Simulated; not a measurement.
# SrNi2As2: levels at named points, part 2 of 4

How do gap and band edges of SrNi2As2 move from rung to rung, and at what price?

DFT PBE, scalar-relativistic, plane waves, PAW. Earlier steps stand in the parts before. Steps at another level of theory say so in their titles or inputs.

**3. A loose first relaxation**

The input, input.yaml:

```yaml
crystal:
  lattice:
    - [-1.97069697, 1.97069697, 5.66668031]
    - [1.97069697, -1.97069697, 5.66668031]
    - [1.97069697, 1.97069697, -5.66668031]
  atoms:
    - { symbol: Sr, position: [0.0, 0.0, 0.0] }
    - { symbol: Ni, position: [0.75, 0.25, 0.5] }
    - { symbol: Ni, position: [0.25, 0.75, 0.5] }
    - { symbol: As, position: [0.35135471, 0.35135471, 0.0] }
    - { symbol: As, position: [0.64864529, 0.64864529, 0.0] }
basis:
  ecutwfc: 420
kpoints:
  mp_grid: { grid: [8, 8, 8] }
hamiltonian:
  xc: pbe
scf:
  occupations: { method: gaussian, width: 0.1 }
output:
  forces: true
  stress: true
  eigenvalues: true
relax:
  adjacent_minimum: "off"
  f_tol: 0.05
  max_steps: 80
  cell: { stress_tol: 0.5 }
```

Run with:

```bash
> dft run input.yaml --threads 2 --pin off --max-ram 5120MiB --backend cpu --events-out ev --progress --plain --runs-dir out
```

What it wrote:

```text
Warning: RAYON_NUM_THREADS=2 ignored (pool sized by the plan → 2); use --threads N
basis.fft_grid_basis auto: the FFT boxes are laid along the combinations [[1, 0, 1], [0, 1, 1], [0, 0, 1]] of the cell's own vectors, 3.941, 3.941 and 6.315 Å long. The dense box has 27×27×45 points. Along the cell's own vectors, as sized, it would have 45×45×45, 2.78 times as many. Of the 16 symmetry operations that the crystal satisfies within crystal.symmetry.tolerance (time reversal apart; of a slab, those that keep its plane) the dense box along the cell's own vectors carries 16, and the one as laid loses 12 of those. basis.fft_grid_basis: typed keeps the cell's own vectors: state it where this run's energies or levels are differenced outside the engine with another run's, or held beside a run that keeps those vectors.
Engine: dft, aarch64-unknown-linux-gnu
Pseudopotentials: kind: paw
Pseudopotential: Sr, paw, valence charge 10, recommended cutoff 420 eV (normal), Sr.paw
Pseudopotential: Ni, paw, valence charge 18, recommended cutoff 420 eV (normal), Ni.paw
Pseudopotential: As, paw, valence charge 15, recommended cutoff 420 eV (normal), As.paw
Functional definition: PBE
  parameter kappa = 0.804
  parameter beta = 0.06672455060314922
  exchange = pbe_x(kappa = kappa, mu = beta*pi^2/3)
  correlation = pbe_c(beta = beta)
Crystal: 5 atoms, lattice volume = 88.030 Å³
Basis set: ecut = 420 eV, 1703 PW (Γ), FFT grids on a1+a3, a2+a3, a3, exchange–correlation on 54×54×90 points (8 copies of the dense FFT grid, shifted against one another)
Bands: 46, of which v1, the nominal top of the filled ones, is band 38 counted from 1 (37 counted from 0)
Symmetry: 16 space group operations
Space group: I4/mmm (ITA 139), of the structure as read, at distance tolerance 4.4e-5 Å
k-points: 59 of 512
Non-local potential: Sr, projectors of the file, l = 0: 3, l = 1: 2, l = 2: 2
Non-local potential: Ni, projectors of the file, l = 0: 3, l = 1: 2, l = 2: 3, l = 3: 1
Non-local potential: As, projectors of the file, l = 0: 2, l = 1: 2, l = 2: 3, l = 3: 1
PAW form: soft (Blöchl's): semilocal exchange-correlation on the pseudo side does not see the compensation charge
PAW one-centre angular grid: Sr, 110 points (default); XC on 64 Gauss nodes
PAW one-centre angular grid: Ni, 590 points (default); XC on 64 Gauss nodes
PAW one-centre angular grid: As, 590 points (default); XC on 64 Gauss nodes
Initial density: superposition of atomic densities (neutral atoms: chi_scale 0, normalization atom), corrected by the library's trained network
Initial wavefunctions: pseudopotential atomic-orbital guess
Functional: x = pbe(κ = 0.804, μ = 0.2195149727645171), c = pbe(β = 0.06672455060314922)
SCF iter   1: F=—  HF=-24939.008209 eV  |F-HF|=—  |Δ(HF+E_count)|=         —  Δρ=2.62e-3  dr2=1.16e-2  ethr=1.77e-3  ⟨swp⟩=7.4  Hψ=11465  notcnv=0  defer=31
preconditioner: auto → Kerker (q_TF=auto, 2.662 Å⁻¹)  [metal: Δε(μ)=0.032 eV  Ē_g=9.576 eV  σ=0.100 eV  W_gap=0.18  n_scr=32 (ndim 8)  ℏωp=24.4 eV  f_vac=0.001  D(μ)=2.07/eV (n_scr^D=10)]
SCF iter   2: F=—  HF=-24939.012951 eV  |F-HF|=—  |Δ(HF+E_count)|=   4.74e-3  Δρ=1.56e-3  dr2=1.16e-3  ethr=1.53e-5  ⟨swp⟩=2.0  Hψ=5229  notcnv=0  defer=33
SCF iter   3: F=—  HF=-24939.012901 eV  |F-HF|=—  |Δ(HF+E_count)|=   5.01e-5  Δρ=6.23e-4  dr2=2.24e-4  ethr=1.53e-6  ⟨swp⟩=2.0  Hψ=3438  notcnv=0  defer=33
SCF iter   4: F=—  HF=-24939.012924 eV  |F-HF|=—  |Δ(HF+E_count)|=   2.37e-5  Δρ=1.53e-4  dr2=3.42e-5  ethr=2.95e-7  ⟨swp⟩=2.0  Hψ=3357  notcnv=0  defer=33
SCF iter   5: F=—  HF=-24939.012925 eV  |F-HF|=—  |Δ(HF+E_count)|=   8.76e-7  Δρ=1.05e-4  dr2=1.52e-5  ethr=4.50e-8  ⟨swp⟩=2.0  Hψ=3873  notcnv=0  defer=33
SCF iter   6: F=—  HF=-24939.012924 eV  |F-HF|=—  |Δ(HF+E_count)|=   1.05e-6  Δρ=8.31e-5  dr2=8.97e-6  ethr=2.00e-8  ⟨swp⟩=2.0  Hψ=4199  notcnv=0  defer=33
SCF iter   7: F=—  HF=-24939.012923 eV  |F-HF|=—  |Δ(HF+E_count)|=   7.94e-7  Δρ=3.46e-5  dr2=2.11e-6  ethr=1.18e-8  ⟨swp⟩=1.2  Hψ=2576  notcnv=0  defer=33
SCF iter   8: F=—  HF=-24939.012923 eV  |F-HF|=—  |Δ(HF+E_count)|=   2.80e-7  Δρ=1.27e-5  dr2=3.54e-7  ethr=2.77e-9  ⟨swp⟩=1.7  Hψ=2649  notcnv=0  defer=33
SCF iter   9: F=-24939.012923 eV  HF=-24939.012923 eV  |F-HF|=1.43e-8  |Δ(HF+E_count)|=   6.69e-8  Δρ=3.28e-6  dr2=1.89e-8  ethr=1.32e-10  ⟨swp⟩=10.1  Hψ=11444  notcnv=0
SCF 1 converged in 9 iterations: F = -24939.012923 eV  dr2 = 1.89e-8
relax step   1: F+E_penalty+E_count = -24939.01292293 eV  Δ(F+E_penalty+E_count) = +0.000e0 eV  max|allowed force component| = 1.186e0 eV/Å  Δτ_max = 0.0000 Å  P = +8.772 GPa  Ω = 88.030 Å³  (9 SCF iters, dr2 threshold 1.00e-7 eV, accepted)
Crystal: 5 atoms, lattice volume = 92.024 Å³
Basis set: ecut = 420 eV, 1815 PW (Γ), FFT grids on a1+a3, a2+a3, a3, exchange–correlation on 54×54×90 points (8 copies of the dense FFT grid, shifted against one another)
Initial density: handed on by an earlier stage of this run
Initial wavefunctions: those handed on with the density
iter 1 solved again at ethr=2.86e-5 eV; its pass at ethr=3.10e-3 eV (dr2=2.17e-2 eV) is discarded
SCF iter   1: F=—  HF=-24939.213712 eV  |F-HF|=—  |Δ(HF+E_count)|=         —  Δρ=5.01e-3  dr2=2.39e-2  ethr=2.86e-5  ⟨swp⟩=2.0  Hψ=14467  notcnv=0
preconditioner: auto → Kerker (q_TF=auto, 2.643 Å⁻¹)  [metal: Δε(μ)=0.025 eV  Ē_g=9.350 eV  σ=0.100 eV  W_gap=0.14  n_scr=32 (ndim 8)  ℏωp=23.9 eV  f_vac=0.003  D(μ)=2.44/eV (n_scr^D=10)]
SCF iter   2: F=—  HF=-24939.211601 eV  |F-HF|=—  |Δ(HF+E_count)|=   2.11e-3  Δρ=1.92e-3  dr2=6.26e-3  ethr=2.86e-5  ⟨swp⟩=1.0  Hψ=2714  notcnv=0
SCF iter   3: F=—  HF=-24939.210579 eV  |F-HF|=—  |Δ(HF+E_count)|=   1.02e-3  Δρ=6.83e-4  dr2=1.24e-3  ethr=8.24e-6  ⟨swp⟩=1.4  Hψ=2768  notcnv=0
SCF iter   4: F=—  HF=-24939.210409 eV  |F-HF|=—  |Δ(HF+E_count)|=   1.70e-4  Δρ=3.80e-4  dr2=1.63e-4  ethr=1.64e-6  ⟨swp⟩=2.0  Hψ=3454  notcnv=0
SCF iter   5: F=—  HF=-24939.210363 eV  |F-HF|=—  |Δ(HF+E_count)|=   4.61e-5  Δρ=9.22e-5  dr2=1.28e-5  ethr=2.15e-7  ⟨swp⟩=2.0  Hψ=3748  notcnv=0
SCF iter   6: F=—  HF=-24939.210363 eV  |F-HF|=—  |Δ(HF+E_count)|=   4.54e-8  Δρ=4.93e-5  dr2=3.00e-6  ethr=1.69e-8  ⟨swp⟩=2.0  Hψ=4463  notcnv=0
SCF iter   7: F=-24939.210361 eV  HF=-24939.210361 eV  |F-HF|=5.31e-8  |Δ(HF+E_count)|=   1.33e-6  Δρ=1.56e-5  dr2=2.66e-7  ethr=6.58e-10  ⟨swp⟩=5.0  Hψ=13481  notcnv=0
SCF 2 converged in 7 iterations: F = -24939.210361 eV  dr2 = 2.66e-7
relax step   2: F+E_penalty+E_count = -24939.21036143 eV  Δ(F+E_penalty+E_count) = -1.974e-1 eV  max|allowed force component| = 5.388e-1 eV/Å  Δτ_max = 0.0131 Å  P = +2.808 GPa  Ω = 92.024 Å³  energy of the carried Pulay correction = -7.598e-4 eV  (7 SCF iters, dr2 threshold 5.00e-7 eV, accepted)
Crystal: 5 atoms, lattice volume = 92.557 Å³
Basis set: ecut = 420 eV, 1807 PW (Γ), FFT grids on a1+a3, a2+a3, a3, exchange–correlation on 54×54×90 points (8 copies of the dense FFT grid, shifted against one another)
iter 1 solved again at ethr=6.58e-5 eV; its pass at ethr=3.10e-3 eV (dr2=5.00e-2 eV) is discarded
SCF iter   1: F=—  HF=-24939.268334 eV  |F-HF|=—  |Δ(HF+E_count)|=         —  Δρ=7.22e-3  dr2=5.29e-2  ethr=6.58e-5  ⟨swp⟩=2.1  Hψ=14928  notcnv=0
preconditioner: auto → Kerker (q_TF=auto, 2.640 Å⁻¹)  [metal: Δε(μ)=0.018 eV  Ē_g=9.265 eV  σ=0.100 eV  W_gap=0.10  n_scr=32 (ndim 8)  ℏωp=23.8 eV  f_vac=0.002  D(μ)=3.00/eV (n_scr^D=24)]
SCF iter   2: F=—  HF=-24939.263587 eV  |F-HF|=—  |Δ(HF+E_count)|=   4.75e-3  Δρ=3.06e-3  dr2=1.42e-2  ethr=6.58e-5  ⟨swp⟩=1.0  Hψ=2718  notcnv=0
SCF iter   3: F=—  HF=-24939.261513 eV  |F-HF|=—  |Δ(HF+E_count)|=   2.07e-3  Δρ=6.02e-4  dr2=1.02e-3  ethr=1.87e-5  ⟨swp⟩=2.0  Hψ=3452  notcnv=0
SCF iter   4: F=—  HF=-24939.261451 eV  |F-HF|=—  |Δ(HF+E_count)|=   6.27e-5  Δρ=3.48e-4  dr2=1.45e-4  ethr=1.34e-6  ⟨swp⟩=2.0  Hψ=4430  notcnv=0
SCF iter   5: F=—  HF=-24939.261392 eV  |F-HF|=—  |Δ(HF+E_count)|=   5.89e-5  Δρ=1.16e-4  dr2=2.85e-5  ethr=1.91e-7  ⟨swp⟩=2.2  Hψ=3345  notcnv=0
SCF iter   6: F=—  HF=-24939.261389 eV  |F-HF|=—  |Δ(HF+E_count)|=   2.57e-6  Δρ=4.67e-5  dr2=2.85e-6  ethr=3.75e-8  ⟨swp⟩=2.0  Hψ=4446  notcnv=0
SCF iter   7: F=—  HF=-24939.261389 eV  |F-HF|=—  |Δ(HF+E_count)|=   4.78e-7  Δρ=2.53e-5  dr2=4.86e-7  ethr=6.58e-10  ⟨swp⟩=8.0  Hψ=14312  notcnv=0
SCF iter   8: F=-24939.261388 eV  HF=-24939.261389 eV  |F-HF|=8.75e-9  |Δ(HF+E_count)|=   2.39e-7  Δρ=8.38e-6  dr2=8.20e-8  ethr=6.40e-10  ⟨swp⟩=4.7  Hψ=9429  notcnv=0
SCF 3 converged in 8 iterations: F = -24939.261388 eV  dr2 = 8.20e-8
relax step   3: F+E_penalty+E_count = -24939.26138850 eV  Δ(F+E_penalty+E_count) = -5.103e-2 eV  max|allowed force component| = 3.293e-2 eV/Å  Δτ_max = 0.0433 Å  P = +0.516 GPa  Ω = 92.557 Å³  energy of the carried Pulay correction = -8.587e-4 eV  (8 SCF iters, dr2 threshold 5.00e-7 eV, accepted)
Crystal: 5 atoms, lattice volume = 92.992 Å³
Basis set: ecut = 420 eV, 1799 PW (Γ), FFT grids on a1+a3, a2+a3, a3, exchange–correlation on 54×54×90 points (8 copies of the dense FFT grid, shifted against one another)
iter 1 solved again at ethr=6.82e-6 eV; its pass at ethr=3.10e-3 eV (dr2=5.19e-3 eV) is discarded
SCF iter   1: F=—  HF=-24939.265626 eV  |F-HF|=—  |Δ(HF+E_count)|=         —  Δρ=2.34e-3  dr2=5.59e-3  ethr=6.82e-6  ⟨swp⟩=2.2  Hψ=14494  notcnv=0
preconditioner: auto → Kerker (q_TF=auto, 2.638 Å⁻¹)  [metal: Δε(μ)=0.017 eV  Ē_g=9.221 eV  σ=0.100 eV  W_gap=0.10  n_scr=32 (ndim 8)  ℏωp=23.7 eV  f_vac=0.002  D(μ)=3.14/eV (n_scr^D=32)]
SCF iter   2: F=—  HF=-24939.265207 eV  |F-HF|=—  |Δ(HF+E_count)|=   4.19e-4  Δρ=9.48e-4  dr2=1.49e-3  ethr=6.82e-6  ⟨swp⟩=1.0  Hψ=2714  notcnv=0
SCF iter   3: F=—  HF=-24939.265014 eV  |F-HF|=—  |Δ(HF+E_count)|=   1.93e-4  Δρ=2.31e-4  dr2=1.79e-4  ethr=1.96e-6  ⟨swp⟩=1.9  Hψ=2914  notcnv=0
SCF iter   4: F=—  HF=-24939.264981 eV  |F-HF|=—  |Δ(HF+E_count)|=   3.28e-5  Δρ=1.36e-4  dr2=2.03e-5  ethr=2.35e-7  ⟨swp⟩=2.0  Hψ=3543  notcnv=0
SCF iter   5: F=—  HF=-24939.264979 eV  |F-HF|=—  |Δ(HF+E_count)|=   2.91e-6  Δρ=4.10e-5  dr2=3.95e-6  ethr=2.68e-8  ⟨swp⟩=2.0  Hψ=3572  notcnv=0
SCF iter   6: F=-24939.264978 eV  HF=-24939.264978 eV  |F-HF|=1.73e-7  |Δ(HF+E_count)|=   3.68e-7  Δρ=1.29e-5  dr2=1.55e-7  ethr=6.58e-10  ⟨swp⟩=5.8  Hψ=15410  notcnv=0
SCF 4 converged in 6 iterations: F = -24939.264978 eV  dr2 = 1.55e-7
relax step   4: F+E_penalty+E_count = -24939.26497802 eV  Δ(F+E_penalty+E_count) = -3.590e-3 eV  max|allowed force component| = 7.467e-3 eV/Å  Δτ_max = 0.0008 Å  P = -0.133 GPa  Ω = 92.992 Å³  energy of the carried Pulay correction = -9.389e-4 eV  (6 SCF iters, dr2 threshold 5.00e-7 eV, accepted)
Basis set: ecut = 420 eV, 1799 PW (Γ), FFT grids on a1+a3, a2+a3, a3, exchange–correlation on 60×60×90 points (8 copies of the dense FFT grid, shifted against one another)
Initial wavefunctions: pseudopotential atomic-orbital guess (no wavefunctions were taken with the density)
iter 1 solved again at ethr=8.26e-6 eV; its pass at ethr=3.10e-3 eV (dr2=6.27e-3 eV) is discarded
SCF iter   1: F=—  HF=-24939.263403 eV  |F-HF|=—  |Δ(HF+E_count)|=         —  Δρ=7.91e-4  dr2=1.45e-5  ethr=8.26e-6  ⟨swp⟩=2.3  Hψ=16915  notcnv=0
eigensolver tolerance schedule: the retry pair's looser diagonalisation over-reported the residual by 430.73 of it (diagonalisation noise at an unbounded share of the residual, at the tolerance the schedule requests for it); recorded, not acted on — ethr = c·dr2/N_el stays at c = 1.0e-1
preconditioner: auto → Kerker (q_TF=auto, 2.638 Å⁻¹)  [metal: Δε(μ)=0.020 eV  Ē_g=9.212 eV  σ=0.100 eV  W_gap=0.11  n_scr=32 (ndim 8)  ℏωp=23.7 eV  f_vac=0.002  D(μ)=3.16/eV (n_scr^D=32)]
SCF iter   2: F=—  HF=-24939.265498 eV  |F-HF|=—  |Δ(HF+E_count)|=   2.09e-3  Δρ=4.05e-4  dr2=4.54e-6  ethr=1.91e-8  ⟨swp⟩=3.0  Hψ=5360  notcnv=0
SCF iter   3: F=—  HF=-24939.266196 eV  |F-HF|=—  |Δ(HF+E_count)|=   6.98e-4  Δρ=5.98e-5  dr2=1.75e-7  ethr=5.97e-9  ⟨swp⟩=2.3  Hψ=3558  notcnv=0
SCF iter   4: F=—  HF=-24939.266211 eV  |F-HF|=—  |Δ(HF+E_count)|=   1.50e-5  Δρ=3.03e-6  dr2=1.09e-8  ethr=2.30e-10  ⟨swp⟩=2.0  Hψ=4771  notcnv=0
SCF iter   5: F=—  HF=-24939.266211 eV  |F-HF|=—  |Δ(HF+E_count)|=   5.39e-9  Δρ=2.04e-6  dr2=6.13e-9  ethr=1.44e-11  ⟨swp⟩=2.0  Hψ=3327  notcnv=0
SCF iter   6: F=-24939.266211 eV  HF=-24939.266211 eV  |F-HF|=6.62e-10  |Δ(HF+E_count)|=   1.71e-9  Δρ=6.35e-7  dr2=7.43e-10  ethr=6.58e-12  ⟨swp⟩=4.8  Hψ=10152  notcnv=0
SCF 5 converged in 6 iterations: F = -24939.266211 eV  dr2 = 7.43e-10
relax step   5: F+E_penalty+E_count = -24939.26621113 eV  Δ(F+E_penalty+E_count) = -1.233e-3 eV  max|allowed force component| = 8.104e-3 eV/Å  Δτ_max = 0.0000 Å  P = -0.111 GPa  Ω = 92.992 Å³  stress off target by 3.46e-1 GPa  SCF on the basis re-selected at this cell (its energy is not comparable with the rows above)  (6 SCF iters)
basis re-selected at this cell: Δ(F+E_penalty+E_count) = -1.233e-3 eV, ΔP = +0.022 GPa vs the last step (what re-selecting the basis moved, of the pressure what is left beyond the Pulay correction that the steps carried, after the strain that the cell walked since its last selection, with what the two solves' SCF thresholds leave and, on support functions, any second-order correction that the steps lacked; it is no measure of the basis error at this ecutwfc). The dense FFT grid was sized anew with the basis: this SCF ran on 30×30×45 points, the steps before it on 27×27×45, so part of this shift can come from that change (see relax.cell in the input reference). This SCF's stress stands 3.46e-1 GPa from its target on what of the cell is left free (relax.cell.stress_tol is 5.00e-1 GPa) and its largest allowed force component is 8.10e-3 eV/Å (relax.f_tol is 5.00e-2 eV/Å): within both
SCF converged after 6 iterations
Free energy (F): -24939.266211 eV
Harris-Foulkes:  -24939.266211 eV  (|F-HF|=6.62e-10)
Internal energy: -24939.250429 eV  (E = F + TS)
E sigma→0 (E₀):  -24939.258320 eV
Entropy (-TS):   -0.015782 eV (-3.156 meV/atom)
Fermi energy:    12.450993 eV
--- Per-component energies (eV) ---
  E_band       = -1231.506612
  E_kinetic    = 1021.806465
  E_local      = -14280.108148  (includes V_loc(G=0)·N_el)
  E_nonlocal   = 142.721452
  E_hartree    = 6535.647653
  E_xc         = -502.170690
  E_vxc        = -540.544740  (∫ρ·V_xc dr)
  E_paw        = -9635.241085  (= ΣΔE_a)
  E_vpaw       = -646.675578  (= ΣTr[D̂ρ^β])
  E_aug_tail   = 0.001001  (compensation charges beyond the density's cutoff)
  E_ewald      = -8221.907077
  E_smearing   = -0.015782  (= −TS)
  E_closure    = -0.000000  (closes the sum)
  Σ components = -24939.266211   (vs F -24939.266211, Δ=0.00e0)
--- Forces (eV/Å), atoms counted from 1 ---
  atom   1  Sr     0.00000000     0.00000000     0.00000000
  atom   2  Ni    -0.00000000     0.00000000     0.00000000
  atom   3  Ni     0.00000000    -0.00000000     0.00000000
  atom   4  As    -0.00000000    -0.00000000    -0.00810363
  atom   5  As     0.00000000    -0.00000000     0.00810363
  max |Σ_I F_I| component: 3.69e-18 eV/Å
--- Stress (GPa, compression-positive) ---
        0.005875       0.000000       0.000000
        0.000000       0.005875       0.000000
        0.000000       0.000000      -0.346109
  P = ⅓ Tr σ = -0.1115 GPa (-1.115 kbar)
--- Band table (eV; the first three rows and the last of 59) ---
  k-point 0: bands = ["-90.6780", "-90.6755", "-51.1162", "-51.1162", "-51.0978", "-51.0978", "-51.0745", "-51.0710", "-23.2200", "-23.2128", "-23.2128", "-23.2117", "-23.2117", "-23.2109", "-23.1763", "-23.1753", "-23.1658", "-23.1636", "-22.8313", "-4.9009", "-4.8453", "-4.8453", "-0.2366", "1.9673", "6.9626", "8.9074", "8.9074", "9.0925", "9.2748", "9.2748", "9.7287", "10.8022", "11.0107", "11.0525", "11.2670", "11.2670", "11.5977", "13.2909", "13.7639", "13.7639", "14.9231", "15.2818", "15.4770", "17.1742", "17.2389", "17.7432"]
  k-point 1: bands = ["-90.6778", "-90.6757", "-51.1165", "-51.1133", "-51.1008", "-51.0976", "-51.0742", "-51.0712", "-23.2200", "-23.2136", "-23.2128", "-23.2119", "-23.2116", "-23.2107", "-23.1760", "-23.1752", "-23.1658", "-23.1638", "-22.8282", "-4.8895", "-4.8859", "-4.8692", "-0.0230", "1.9225", "7.1437", "8.5452", "8.7456", "8.9335", "9.1942", "9.3494", "9.8273", "10.7625", "10.9455", "10.9949", "11.0197", "11.1370", "11.7679", "12.6018", "12.9370", "14.8876", "15.1549", "15.7879", "16.5088", "16.8773", "17.6629", "17.7638"]
  k-point 2: bands = ["-90.6774", "-90.6761", "-51.1173", "-51.1081", "-51.1062", "-51.0970", "-51.0736", "-51.0718", "-23.2200", "-23.2151", "-23.2130", "-23.2124", "-23.2111", "-23.2105", "-23.1753", "-23.1749", "-23.1662", "-23.1642", "-22.8207", "-4.9593", "-4.9266", "-4.8649", "0.4841", "1.8466", "7.1278", "7.7646", "8.3711", "9.0011", "9.3768", "9.5164", "9.9754", "10.6293", "10.7655", "10.8257", "10.8729", "10.8851", "11.8196", "12.0163", "12.3658", "14.5645", "16.0174", "16.1992", "16.3502", "16.4906", "17.9896", "18.0428"]
  k-point 58: bands = ["-90.6780", "-90.6755", "-51.1162", "-51.1162", "-51.0978", "-51.0978", "-51.0745", "-51.0710", "-23.2209", "-23.2146", "-23.2146", "-23.2101", "-23.2099", "-23.2099", "-23.1766", "-23.1750", "-23.1656", "-23.1639", "-22.8310", "-4.9424", "-4.8458", "-4.8458", "0.4070", "1.0709", "7.6726", "8.9044", "8.9044", "9.0988", "9.2009", "9.2009", "9.7363", "10.5426", "11.0546", "11.3868", "11.3868", "11.5977", "12.2951", "12.5065", "13.4871", "14.2696", "14.2696", "14.5095", "17.1859", "17.3238", "17.5158", "17.6334"]
--- Relaxed structure (4 steps of the walk, 4 accepted, 1 SCFs on fresh bases) ---
  F+E_penalty+E_count = -24939.26621113 eV   max|allowed force component| = 8.104e-3 eV/Å   (the final SCF, on the basis selected at the relaxed cell)
  cell:  # Å, volume = 92.9920 Å³
    - [-2.0573216991542074, 2.0573216991542074, 5.492638678466998]
    - [2.0573216991542074, -2.0573216991542074, 5.492638678466998]
    - [2.0573216991542074, 2.0573216991542074, -5.492638678466998]
  atoms:
    - { symbol: Sr, position: [1.5880334762752315e-19, 1.588033476275224e-19, 7.7342839525968e-35] }
    - { symbol: Ni, position: [0.75, 0.25, 0.5] }
    - { symbol: Ni, position: [0.25, 0.75, 0.5] }
    - { symbol: As, position: [0.3564031629258063, 0.3564031629258063, 3.6213414233371276e-34] }
    - { symbol: As, position: [0.6435968370741935, 0.6435968370741935, 7.617026630611495e-34] }
```

It took 39 s on 2 threads of Arm Neoverse V2, shared host; peak memory 0.51 GiB.

The steps of the relaxation:

```csv
step,E - E(step 1) (eV/cell),largest force component (eV/Å),pressure (GPa),volume (Å³)
1,0.0000,1.1860,8.77,88.03
2,-0.1974,0.5388,2.81,92.02
3,-0.2485,0.0329,0.52,92.56
4,-0.2521,0.0075,-0.13,92.99
5,-0.2533,0.0081,-0.11,92.99
```

Step 1 is the start. Step 5 repeats the geometry before it on a plane-wave basis chosen anew for that cell, so its energy need not be comparable with the rows above.

Lengths and angles in the start's conventional setting:

|  | before | after | change |
| --- | --- | --- | --- |
| a (Å) | 3.941 | 4.115 | +4.4 % |
| b (Å) | 3.941 | 4.115 | +4.4 % |
| c (Å) | 11.333 | 10.985 | -3.1 % |
| volume (Å³/atom) | 17.61 | 18.60 | +5.6 % |
| shortest distance (Å) | 2.281 | 2.366 | +3.7 % |
| space group (0.01 Å) | I4/mmm | I4/mmm | same |

Forces and stress were held to the start's 16 operations: a distortion of lower symmetry was not tested.

[end of part 2 of 4]
